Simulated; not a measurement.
# ZnAgF3: the cost of one run

Computed with an electronic-structure code (DFT r2SCAN, scalar-relativistic, plane waves, PAW, unless a step's input says otherwise).

### 1 The structure to begin with

The structure is cubic, space group Pm-3m (No. 221). Conventional cell: a = 3.984 Å, b = 3.984 Å, c = 3.984 Å, α = 90.00°, β = 90.00°, γ = 90.00°. Around Zn (site symmetry m-3m) lie 6 F at 1.99 Å. Around Ag (site symmetry m-3m) lie 12 F at 2.82 Å. F (site symmetry 4/mmm) has 2 Zn at 1.99 Å and 4 Ag at 2.82 Å in its first shell of neighbours.

Structure file:

```cif
data_structure
_symmetry_space_group_name_H-M 'Pm-3m'
_symmetry_Int_Tables_number 221
_cell_length_a 3.9845
_cell_length_b 3.9845
_cell_length_c 3.9845
_cell_angle_alpha 90.000
_cell_angle_beta 90.000
_cell_angle_gamma 90.000
_cell_volume 63.26
loop_
_atom_site_label
_atom_site_type_symbol
_atom_site_symmetry_multiplicity
_atom_site_Wyckoff_symbol
_atom_site_fract_x
_atom_site_fract_y
_atom_site_fract_z
_atom_site_occupancy
Zn1 Zn 1 b 0.50000 0.50000 0.50000 1
Ag1 Ag 1 a 0.00000 0.00000 0.00000 1
F1 F 3 c 0.50000 0.50000 0.00000 1
```

This cell was relaxed beforehand with the same method: volume 12.65 Å³/atom, gap on the mesh 2.04 eV.

### 2 Back to the database's cell

Input file input.yaml:

```yaml
crystal:
  lattice:
    - [3.89, 0.0, 0.0]
    - [0.0, 3.89, 0.0]
    - [0.0, 0.0, 3.89]
  atoms:
    - { symbol: Zn, position: [0.5, 0.5, 0.5] }
    - { symbol: Ag, position: [0.0, 0.0, 0.0] }
    - { symbol: F, position: [0.5, 0.5, 0.0] }
    - { symbol: F, position: [0.0, 0.5, 0.5] }
    - { symbol: F, position: [0.5, 0.0, 0.5] }
basis:
  ecutwfc: 500
kpoints:
  mp_grid: { grid: [8, 8, 8] }
hamiltonian:
  xc: r2scan
scf:
  occupations: { method: gaussian, width: 0.02 }
output:
  forces: true
  stress: true
  eigenvalues: true
  populations: true
```

Launch:

```
$ dft run input.yaml --threads 1 --pin off --max-ram 2560MiB --backend cpu --events-out ev --progress --plain --runs-dir out
```

What time and memory should one allow on 1 thread of Arm Neoverse V1, shared host?

About 12 s, with a peak of 0.48 GiB.
